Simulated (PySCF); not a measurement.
**GeH3SCl (SMILES [SH][GeH2][Cl]): a chain of runs**

Aim: a saddle-point search (HF-D4/MINAO), then the harmonic vibrations, then the intrinsic reaction coordinate (HF-D4/MINAO), then a single-point energy (HF-D4/MINAO), then a single-point energy (CCSD(T)/pc-1), then a single-point energy of GeH3SCl. Input form: a Python script.

Program for the calculation: PySCF 2.14.0.

### 1 Starting point

The species is GeH3SCl (6 atoms), meant as a singlet with charge 0. As SMILES, `[SH][GeH2][Cl]`. The run starts from this shape.

Bond lengths: S1–Ge2 2.205 Å, Ge2–Cl3 2.156 Å, S1–H4 1.343 Å, Ge2–H5 1.532 Å, Ge2–H6 1.530 Å. Angles: S1–Ge2–Cl3 110.8°, S1–Ge2–H5 111.4°, S1–Ge2–H6 106.8°, Cl3–Ge2–H5 105.9°, Cl3–Ge2–H6 107.6°, Ge2–S1–H4 94.0°, H5–Ge2–H6 114.3°.

### 2 A saddle-point search at HF-D4/MINAO (run 1)

File start.xyz:

```xyz
6

S     -1.173700    -1.328000    -0.086900
Ge     0.432700     0.138800     0.275500
Cl    -0.360100     2.143100     0.341600
H     -0.404652    -2.385860     0.219590
H      1.461900     0.131100    -0.858600
H      1.014100    -0.173200     1.655700
```

File job.py:

```python
# [SH][GeH2][Cl]
from pyscf import gto
from pyscf.geomopt.geometric_solver import kernel as optimise

mol = gto.M(
    atom='start.xyz',
    charge=0,
    max_memory=1860,
    basis='minao',
    verbose=3,
)

mf = mol.RHF()
mf.disp = 'd4'
converged, mol_eq = optimise(mf, maxsteps=60, transition=True, hessian=True)
print('converged:', converged)
print(mol_eq.tostring())

mf.reset(mol_eq)
mol = mol_eq
mf.kernel()
energy = mf.e_tot
print('Final energy', energy)
```

Started as:

```bash
$ OMP_NUM_THREADS=1 python job.py
```

Log:

```text
converged SCF energy = -2934.04287870071

WARN: DFTD4 does not support analytical Hessian, using finite difference.

WARN: Mole.unit (angstrom) is changed to Bohr

maxiter                   60
transition                True
----------------------------------------------------------
 Transition state optimization requested.
Custom engine selected.
Requested bond order-based connectivity but it is not available in the current engine
Bonds will be generated from interatomic distances less than 1.20 times sum of covalent radii
18 internal coordinates being used (instead of 18 Cartesians)
Internal coordinate system (atoms numbered from 1):
Distance 1-2
Distance 1-4
Distance 2-3
Distance 2-5
Distance 2-6
Angle 2-1-4
Angle 1-2-3
Angle 1-2-5
Angle 1-2-6
Angle 3-2-5
Angle 3-2-6
Angle 5-2-6
Dihedral 4-1-2-3
Dihedral 4-1-2-5
Dihedral 4-1-2-6
Translation-X 1-6
Translation-Y 1-6
Translation-Z 1-6
Rotation-A 1-6
Rotation-B 1-6
Rotation-C 1-6
> ===== Optimization Info: ====
> Job type: Transition state optimization
> Maximum number of optimization cycles: 60
> Initial / maximum trust radius (Angstrom): 0.010 / 0.030
> Convergence Criteria:
> Will converge when all 5 criteria are reached:
>  |Delta-E| < 1.00e-06
>  RMS-Grad  < 3.00e-04
>  Max-Grad  < 4.50e-04
>  RMS-Disp  < 1.20e-03
>  Max-Disp  < 1.80e-03
> === End Optimization Info ===

Geometry optimization cycle 1
Cartesian coordinates (Angstrom)
 Atom        New coordinates             dX        dY        dZ
   S  -1.173700  -1.328000  -0.086900    0.000000  0.000000  0.000000
  Ge   0.432700   0.138800   0.275500    0.000000  0.000000  0.000000
  Cl  -0.360100   2.143100   0.341600    0.000000  0.000000  0.000000
   H  -0.404652  -2.385860   0.219590    0.000000  0.000000  0.000000
   H   1.461900   0.131100  -0.858600    0.000000  0.000000  0.000000
   H   1.014100  -0.173200   1.655700    0.000000  0.000000  0.000000

WARN: Mole.unit (angstrom) is changed to Bohr

converged SCF energy = -2934.04287870071
--------------- RHF_Scanner gradients ---------------
         x                y                z
0 S     0.0893557507    -0.0224263113     0.0291880098
1 Ge    -0.0201065599     0.0027136655    -0.0020228756
2 Cl     0.0246064555    -0.0540256229    -0.0015699852
3 H    -0.0426392172     0.0634540688    -0.0177949888
4 H    -0.0306038009     0.0019318705     0.0293957058
5 H    -0.0206126282     0.0083523293    -0.0371958661
----------------------------------------------
cycle 1: E = -2934.0428787  dE = -2934.04  norm(grad) = 0.152071
>> Using Hessian data provided via params...
>> Initial Cartesian Hessian Eigenvalues
Hessian Eigenvalues:  -6.342e-02 -2.183e-02 -1.526e-02 -1.096e-02 -9.663e-03 -9.351e-10  5.831e-10
 1.707e-09  9.813e-03  1.560e-02  1.621e-02  2.300e-02    .....    5.630e-01  5.830e-01  8.236e-01

== Summary of harmonic free energy analysis ==
Note: Rotational symmetry is set to 1 regardless of true symmetry
3 Imaginary Frequencies (cm^-1): 909.478i 403.866i 295.416i
Note: Free energy does not include contribution from imaginary mode(s)

Free energy contributions calculated at @ 300.00 K:
Zero-point vibrational energy:                                   15.9792 kcal/mol
H   (Trans + Rot + Vib = Tot):   1.4904 +   0.8942 +   1.0186 =   3.4032 kcal/mol
S   (Trans + Rot + Vib = Tot):  40.8447 +  26.7023 +   5.1197 =  72.6666 cal/mol/K
TS  (Trans + Rot + Vib = Tot):  12.2534 +   8.0107 +   1.5359 =  21.8000 kcal/mol

Ground State Electronic Energy    : E0                        = -2934.04287870 au (  -1841139.7037 kcal/mol)
Free Energy Correction (Harmonic) : ZPVE + [H-TS]_T,R,V       =    -0.00385273 au (        -2.4176 kcal/mol)
Gibbs Free Energy (Harmonic)      : E0 + ZPVE + [H-TS]_T,R,V  = -2934.04673143 au (  -1841142.1213 kcal/mol)

Step    0 : Gradient = 6.208e-02/9.664e-02 (rms/max) Energy = -2934.0428787007
Hessian Eigenvalues:  -1.014e-03 -4.087e-08 -8.774e-09  2.720e-10  2.056e-09  1.189e-08  2.533e-08
 6.780e-02  8.770e-02  9.359e-02  1.054e-01  1.328e-01    .....    2.600e-01  2.674e-01  4.099e-01

Geometry optimization cycle 2
Cartesian coordinates (Angstrom)
 Atom        New coordinates             dX        dY        dZ
   S  -1.177849  -1.330074  -0.094170   -0.004149 -0.002074 -0.007270
  Ge   0.434681   0.140787   0.274012    0.001981  0.001987 -0.001488
  Cl  -0.364105   2.150779   0.343818   -0.004005  0.007679  0.002218
   H  -0.410122  -2.396622   0.227830   -0.005470 -0.010762  0.008240
   H   1.468871   0.136158  -0.862938    0.006971  0.005058 -0.004338
   H   1.018773  -0.175089   1.658337    0.004673 -0.001889  0.002637
converged SCF energy = -2934.04694280102
--------------- RHF_Scanner gradients ---------------
         x                y                z
0 S     0.0825197596    -0.0192083859     0.0277862988
1 Ge    -0.0189336749     0.0025131695    -0.0019924755
2 Cl     0.0232304918    -0.0505386888    -0.0015475730
3 H    -0.0383920463     0.0576368099    -0.0168939826
4 H    -0.0289067468     0.0017247543     0.0276632956
5 H    -0.0195177833     0.0078723410    -0.0350155633
----------------------------------------------
cycle 2: E = -2934.0469428  dE = -0.0040641  norm(grad) = 0.140605
Step    1 : Displace = 9.159e-03/1.462e-02 (rms/max) Trust = 1.000e-02 (=) Grad = 5.740e-02/8.917e-02 (rms/max) E (change) = -2934.0469428010 (-4.064e-03) Quality = 1.000
Hessian Eigenvalues:  -5.559e-04 -4.305e-08 -8.784e-09 -1.965e-11  1.970e-09  1.182e-08  2.435e-08
 6.780e-02  8.770e-02  9.359e-02  1.054e-01  1.328e-01    .....    2.595e-01  2.665e-01  4.065e-01

[... 9 lines left out ...]
converged SCF energy = -2934.05165775231
[... 23 lines left out ...]
converged SCF energy = -2934.06006773309
[... 23 lines left out ...]
converged SCF energy = -2934.06918840551
[... 23 lines left out ...]
converged SCF energy = -2934.07500266545
[... 23 lines left out ...]
converged SCF energy = -2934.07837648738
[... 23 lines left out ...]
converged SCF energy = -2934.0796913483
[... 23 lines left out ...]
converged SCF energy = -2934.0798619101
[... 23 lines left out ...]
converged SCF energy = -2934.07985252477
[... 24 lines left out ...]
converged SCF energy = -2934.0798623188
[... 23 lines left out ...]
converged SCF energy = -2934.07985863375
[... 2 lines left out ...]
0 S     0.0001822873     0.0011219230    -0.0002417542
1 Ge    -0.0004001566    -0.0001283368    -0.0000986868
2 Cl     0.0000246930    -0.0001564104     0.0000210790
3 H     0.0003302995    -0.0008424720     0.0003387155
4 H    -0.0000535082     0.0000165117     0.0000609043
5 H    -0.0000836149    -0.0000112154    -0.0000802578
----------------------------------------------
cycle 12: E = -2934.07985863  dE = 3.68505e-06  norm(grad) = 0.00158626
Step   11 : Displace = 8.342e-03/1.446e-02 (rms/max) Trust = 8.676e-03 (=) Grad = 6.476e-04/1.162e-03 (rms/max) E (change) = -2934.0798586337 (+3.685e-06) Quality = 0.347
Hessian Eigenvalues:   1.144e-06  3.533e-04  1.321e-03  1.938e-03  2.432e-03  3.902e-03  7.090e-03
 6.779e-02  8.771e-02  9.356e-02  1.052e-01  1.328e-01    .....    2.462e-01  2.625e-01  3.864e-01

Geometry optimization cycle 13
Cartesian coordinates (Angstrom)
 Atom        New coordinates             dX        dY        dZ
   S  -1.538008  -1.459274  -0.127962    0.338760 -0.281610 -0.070486
  Ge   0.332838  -0.012486   0.211529    0.111399  0.055102  0.002940
  Cl  -0.563123   2.121687   0.285384   -0.333636 -0.049951  0.455602
   H  -0.779696  -2.708356   0.128902    0.625589 -0.236329 -0.365205
   H   1.403724  -0.070235  -1.044810    0.070161  0.486941 -0.134955
   H   1.077588  -0.317634   1.653948    0.278102 -0.085083 -0.092803
converged SCF energy = -2934.07985920252
--------------- RHF_Scanner gradients ---------------
         x                y                z
0 S    -0.0001177519     0.0009751564    -0.0000293306
1 Ge    -0.0003031703    -0.0001948399    -0.0000951258
2 Cl     0.0000103630    -0.0000479967    -0.0000037988
3 H     0.0004500847    -0.0007108774     0.0001265709
4 H     0.0000094238    -0.0000004597     0.0000082385
5 H    -0.0000489492    -0.0000209826    -0.0000065542
----------------------------------------------
cycle 13: E = -2934.0798592  dE = -5.6877e-07  norm(grad) = 0.00135425
Step   12 : Displace = 4.163e-03/7.178e-03 (rms/max) Trust = 4.171e-03 (-) Grad = 5.529e-04/9.826e-04 (rms/max) E (change) = -2934.0798592025 (-5.688e-07) Quality = -0.142
Not rejecting step - energy change meets convergence criteria
Hessian Eigenvalues:   3.162e-08  3.495e-04  1.321e-03  1.938e-03  2.432e-03  3.901e-03  7.090e-03
 6.779e-02  8.771e-02  9.356e-02  1.052e-01  1.328e-01    .....    2.462e-01  2.625e-01  3.864e-01

Geometry optimization cycle 14
Cartesian coordinates (Angstrom)
 Atom        New coordinates             dX        dY        dZ
   S  -1.528126  -1.468177  -0.134220    0.009882 -0.008903 -0.006258
  Ge   0.334963  -0.011324   0.211218    0.002125  0.001162 -0.000311
  Cl  -0.573635   2.117071   0.299768   -0.010511 -0.004617  0.014384
   H  -0.763814  -2.712750   0.120254    0.015882 -0.004394 -0.008648
   H   1.403311  -0.054907  -1.047884   -0.000413  0.015329 -0.003074
   H   1.084988  -0.320463   1.650130    0.007400 -0.002829 -0.003819
converged SCF energy = -2934.07986142528
--------------- RHF_Scanner gradients ---------------
         x                y                z
0 S    -0.0000379013     0.0004152764     0.0000032158
1 Ge    -0.0001432526    -0.0000973025    -0.0000397401
2 Cl     0.0000043925    -0.0000151253    -0.0000041281
3 H     0.0001911034    -0.0002938160     0.0000386643
4 H     0.0000067908    -0.0000049003     0.0000026754
5 H    -0.0000211329    -0.0000041323    -0.0000006874
----------------------------------------------
cycle 14: E = -2934.07986143  dE = -2.22276e-06  norm(grad) = 0.000574995
Step   13 : Displace = 2.055e-03/3.462e-03 (rms/max) Trust = 2.081e-03 (-) Grad = 2.347e-04/4.170e-04 (rms/max) E (change) = -2934.0798614253 (-2.223e-06) Quality = 0.668
Hessian Eigenvalues:   3.160e-04  6.337e-04  1.345e-03  1.937e-03  2.436e-03  3.902e-03  7.090e-03
 6.779e-02  8.771e-02  9.356e-02  1.052e-01  1.328e-01    .....    2.461e-01  2.623e-01  3.839e-01

Geometry optimization cycle 15
Cartesian coordinates (Angstrom)
 Atom        New coordinates             dX        dY        dZ
   S  -1.526913  -1.470262  -0.132454    0.001214 -0.002085  0.001766
  Ge   0.335105  -0.011096   0.211924    0.000142  0.000228  0.000706
  Cl  -0.575933   2.116309   0.299786   -0.002299 -0.000762  0.000017
   H  -0.760141  -2.713941   0.116218    0.003673 -0.001191 -0.004037
   H   1.402694  -0.054411  -1.047828   -0.000617  0.000496  0.000056
   H   1.086524  -0.318297   1.650553    0.001537  0.002166  0.000424
converged SCF energy = -2934.0798615124
--------------- RHF_Scanner gradients ---------------
         x                y                z
0 S    -0.0000113312     0.0001739697     0.0000119883
1 Ge    -0.0000652715    -0.0000461943    -0.0000123862
2 Cl     0.0000022038    -0.0000067617    -0.0000049934
3 H     0.0000804048    -0.0001177622     0.0000025668
4 H     0.0000019680    -0.0000069976     0.0000037359
5 H    -0.0000079739     0.0000037460    -0.0000009114
----------------------------------------------
cycle 15: E = -2934.07986151  dE = -8.71128e-08  norm(grad) = 0.000240095
Step   14 : Displace = 1.926e-03/3.288e-03 (rms/max) Trust = 2.081e-03 (=) Grad = 9.803e-05/1.748e-04 (rms/max) E (change) = -2934.0798615124 (-8.711e-08) Quality = -12.354
Not rejecting step - energy change meets convergence criteria
Hessian Eigenvalues:  -8.354e-05  1.254e-03  1.880e-03  2.213e-03  2.516e-03  3.976e-03  7.091e-03
 6.779e-02  8.771e-02  9.356e-02  1.052e-01  1.328e-01    .....    2.458e-01  2.618e-01  3.788e-01

Geometry optimization cycle 16
Cartesian coordinates (Angstrom)
 Atom        New coordinates             dX        dY        dZ
   S  -1.527848  -1.470400  -0.130676   -0.000935 -0.000137  0.001779
  Ge   0.334674  -0.011187   0.212096   -0.000431 -0.000091  0.000172
  Cl  -0.575925   2.116541   0.296994    0.000008  0.000232 -0.002791
   H  -0.760859  -2.714018   0.116633   -0.000718 -0.000077  0.000415
   H   1.402390  -0.056541  -1.047487   -0.000304 -0.002131  0.000341
   H   1.085879  -0.316530   1.651252   -0.000645  0.001767  0.000699
converged SCF energy = -2934.0798614358
--------------- RHF_Scanner gradients ---------------
         x                y                z
0 S    -0.0000078703     0.0000811742     0.0000172017
1 Ge    -0.0000302688    -0.0000223774    -0.0000074377
2 Cl     0.0000010262    -0.0000023473    -0.0000047392
3 H     0.0000396889    -0.0000548028    -0.0000100382
4 H     0.0000026603    -0.0000062159     0.0000032743
5 H    -0.0000052363     0.0000045692     0.0000017391
----------------------------------------------
cycle 16: E = -2934.07986144  dE = 7.65963e-08  norm(grad) = 0.000115046
Step   15 : Displace = 9.539e-04/1.647e-03 (rms/max) Trust = 9.629e-04 (-) Grad = 4.696e-05/8.333e-05 (rms/max) E (change) = -2934.0798614358 (+7.660e-08) Quality = 0.773
Hessian Eigenvalues:  -8.354e-05  1.254e-03  1.880e-03  2.213e-03  2.516e-03  3.976e-03  7.091e-03
 6.779e-02  8.771e-02  9.356e-02  1.052e-01  1.328e-01    .....    2.458e-01  2.618e-01  3.788e-01
Converged! =D

converged: True
S          -1.52784825       -1.47039963       -0.13067597
Ge          0.33467371       -0.01118748        0.21209594
Cl         -0.57592520        2.11654075        0.29699448
H          -0.76085878       -2.71401790        0.11663250
H           1.40238961       -0.05654146       -1.04748687
H           1.08587887       -0.31652953        1.65125238
converged SCF energy = -2934.07986143578
Final energy -2934.079861435776
```

Run time: 4.2 min. Hardware: 1 thread of Arm Neoverse V1, shared host; peak memory 0.14 GiB.

The path in brief:

```
step  energy from the first frame kept (eV)  largest force (eV/Å)
   0                                 0.0000                4.9694
   1                                -0.1106                4.5851
   2                                -0.2389                4.1296
   3                                -0.4677                3.2827
   4                                -0.7159                2.2503
   5                                -0.8741                1.4224
   6                                -0.9659                0.7310
   7                                -1.0017                0.2284
   8                                -1.0064                0.0474
   9                                -1.0061                0.0774
  10                                -1.0064                0.0349
  11                                -1.0063                0.0598
  12                                -1.0063                0.0505
  13                                -1.0064                0.0214
  14                                -1.0064                0.0090
  15                                -1.0064                0.0043
```

After the run. Bond lengths: S1–Ge2 2.391 Å, Ge2–Cl3 2.316 Å, S1–H4 1.482 Å, Ge2–H5 1.652 Å, Ge2–H6 1.652 Å. Angles: S1–Ge2–Cl3 105.1°, S1–Ge2–H5 112.2°, S1–Ge2–H6 111.5°, Cl3–Ge2–H5 107.9°, Cl3–Ge2–H6 108.5°, Ge2–S1–H4 94.9°, H5–Ge2–H6 111.4°.

### 3 Vibrational wavenumbers at HF-D4/MINAO (run 2)

File geometry.xyz:

```xyz
6

S     -1.225038    -1.637775    -0.287623
Ge     0.637484    -0.178562     0.055149
Cl    -0.273115     1.949166     0.140047
H     -0.458049    -2.881393    -0.040314
H      1.705200    -0.223916    -1.204434
H      1.388689    -0.483905     1.494305
```

File calc.py:

```python
import numpy
from pyscf import gto, scf, symm
from pyscf.hessian import thermo

molecule = gto.Mole()
molecule.atom = 'geometry.xyz'
molecule.verbose = 3
molecule.charge = 0
molecule.max_memory = 1860
molecule.basis = 'minao'
molecule.build()

mf = scf.RHF(molecule)
mf.disp = 'd4'
mf.kernel()

e_final = mf.e_tot
print('Final energy', e_final)
hess = mf.Hessian().kernel()
modes = thermo.harmonic_analysis(molecule, hess)
print('frequencies (1/cm)', numpy.round(modes['freq_wavenumber'], 1))
symm.geom.TOLERANCE = 1e-3  # for the symmetry number
th = thermo.thermo(mf, modes['freq_au'], 1200, 101325)
thermo.dump_thermo(molecule, th)
```

Started as:

```bash
$ OMP_NUM_THREADS=1 python calc.py
```

Log:

```text
converged SCF energy = -2934.07986143591
Final energy -2934.0798614359073

WARN: DFTD4 does not support analytical Hessian, using finite difference.

WARN: Mole.unit (angstrom) is changed to Bohr

frequencies (1/cm) [   0. +33.9j  116.2 +0.j   373.  +0.j   409.3 +0.j   435.4 +0.j
  563.8 +0.j   658.9 +0.j   759.9 +0.j   796.4 +0.j  1935.2 +0.j
 2011.4 +0.j  2504.8 +0.j ]
temperature 1200.0000 [K]
pressure 101325.00 [Pa]
Rotational constants [GHz] 6.25878 2.04302 1.57700
Symmetry number 1
Zero-point energy (ZPE) 0.02407 [Eh]   63188.325 [J/mol]
                           tot       elec      trans        rot        vib
Entropy [J/mol/K]       446.591      0.000    199.599    131.041    115.950
Cv [J/mol/K]            103.834      0.000     12.472     12.472     78.890
Cp [J/mol/K]            112.148      0.000     20.786     12.472     78.890
Internal energy [J/mol]                     14966.028  14966.028 127788.866
Internal energy [Eh]   -2934.01979  -2934.07986
Enthalpy [J/mol]                            24943.380  14966.028 127788.866
Enthalpy [Eh]          -2934.01599
Gibbs free energy [J/mol]                  -214575.991 -142282.794 -11351.545
Gibbs free energy [Eh] -2934.22011
```

Wall time 81 s (1 thread of Arm Neoverse V1, shared host); peak memory 0.12 GiB.

### 4 The intrinsic reaction coordinate at HF-D4/MINAO (path step 0.2 bohr*amu^0.5) (run 3)

File start.xyz:

```xyz
6
ClGeH3S
S     -1.527848    -1.470400    -0.130676
Ge     0.334674    -0.011187     0.212096
Cl    -0.575925     2.116541     0.296994
H     -0.760859    -2.714018     0.116633
H      1.402390    -0.056541    -1.047487
H      1.085879    -0.316530     1.651252
```

File input.py:

```python
# [SH][GeH2][Cl]
import numpy
from pyscf import gto
from pyscf.hessian import thermo

system = gto.Mole()
system.atom = 'start.xyz'
system.basis = 'minao'
system.verbose = 0
system.spin = 0
system.max_memory = 1860
system.build()

calc0 = system.RHF()
calc0.disp = 'd4'
calc0.kernel()
modes = thermo.harmonic_analysis(system, calc0.Hessian().kernel())
print('lowest modes (1/cm)', numpy.round(modes['freq_wavenumber'][:3], 1))
w = numpy.sqrt(system.atom_mass_list(isotope_avg=True))[:, None]
mode = modes['norm_mode'][0] * w
mode /= numpy.linalg.norm(mode)
scanner = calc0.nuc_grad_method().as_scanner()
x_ts, e_ts, ds = system.atom_coords() * w, calc0.e_tot, 0.2  # mass-weighted, bohr amu^1/2
path = []
for sign in (1, -1):
    x, e_old = x_ts + sign * ds * mode, e_ts
    for k in range(1, 13):
        e, g = scanner(system.set_geom_(x / w, unit='bohr', inplace=False))
        if e > e_old:
            break
        path.append((sign * k * ds, e, x / w, g))
        d1 = -g / w / numpy.linalg.norm(g / w)
        g2 = scanner(system.set_geom_((x + 0.5 * ds * d1) / w, unit='bohr', inplace=False))[1] / w  # midpoint rule
        x, e_old = x - ds * g2 / numpy.linalg.norm(g2), e
path.sort(key=lambda p: p[0])
print('s (bohr amu^1/2)   E - E(TS) (kcal/mol)')
for s, e, x, g in path:
    print('%7.2f %10.3f' % (s, (e - e_ts) * 627.5095))
for s, e, x, g in (path[0], path[-1]):
    print('end at s = %.2f' % s)
    print(system.set_geom_(x, unit='bohr', inplace=False).tostring())
```

Started as:

```bash
$ OMP_NUM_THREADS=1 python input.py
```

Log:

```text
lowest modes (1/cm) [  0. +33.9j 116.2 +0.j  373.  +0.j ]
s (bohr amu^1/2)   E - E(TS) (kcal/mol)
IndexError: list index out of range
```

Run time: 1.7 min. Hardware: 1 thread of Arm Neoverse V1, shared host; peak memory 0.12 GiB.

The job broke off with an error.

### 5 The energy at HF-D4/MINAO (run 4)

File input.xyz:

```xyz
6

S     -1.173700    -1.328000    -0.086900
Ge     0.432700     0.138800     0.275500
Cl    -0.360100     2.143100     0.341600
H     -1.332800    -0.975800    -1.373400
H      1.461900     0.131100    -0.858600
H      1.014100    -0.173200     1.655700
```

File run.py:

```python
# [SH][GeH2][Cl]
from pyscf import gto

mol = gto.M(
    atom='input.xyz',
    max_memory=1860,
    basis='minao',
    charge=0,
    verbose=3,
)

calc0 = mol.RHF()
calc0.disp = 'd4'
calc0.kernel()

e_tot = calc0.e_tot
print('E = %.10f Eh' % e_tot)
```

Started as:

```bash
$ OMP_NUM_THREADS=1 python run.py
```

Log:

```text
converged SCF energy = -2934.04647743374
E = -2934.0464774337 Eh
```

It took 2.3 s on 1 thread of Arm Neoverse V1, shared host; peak memory 0.12 GiB.

(Continued in part 2 of 2.)
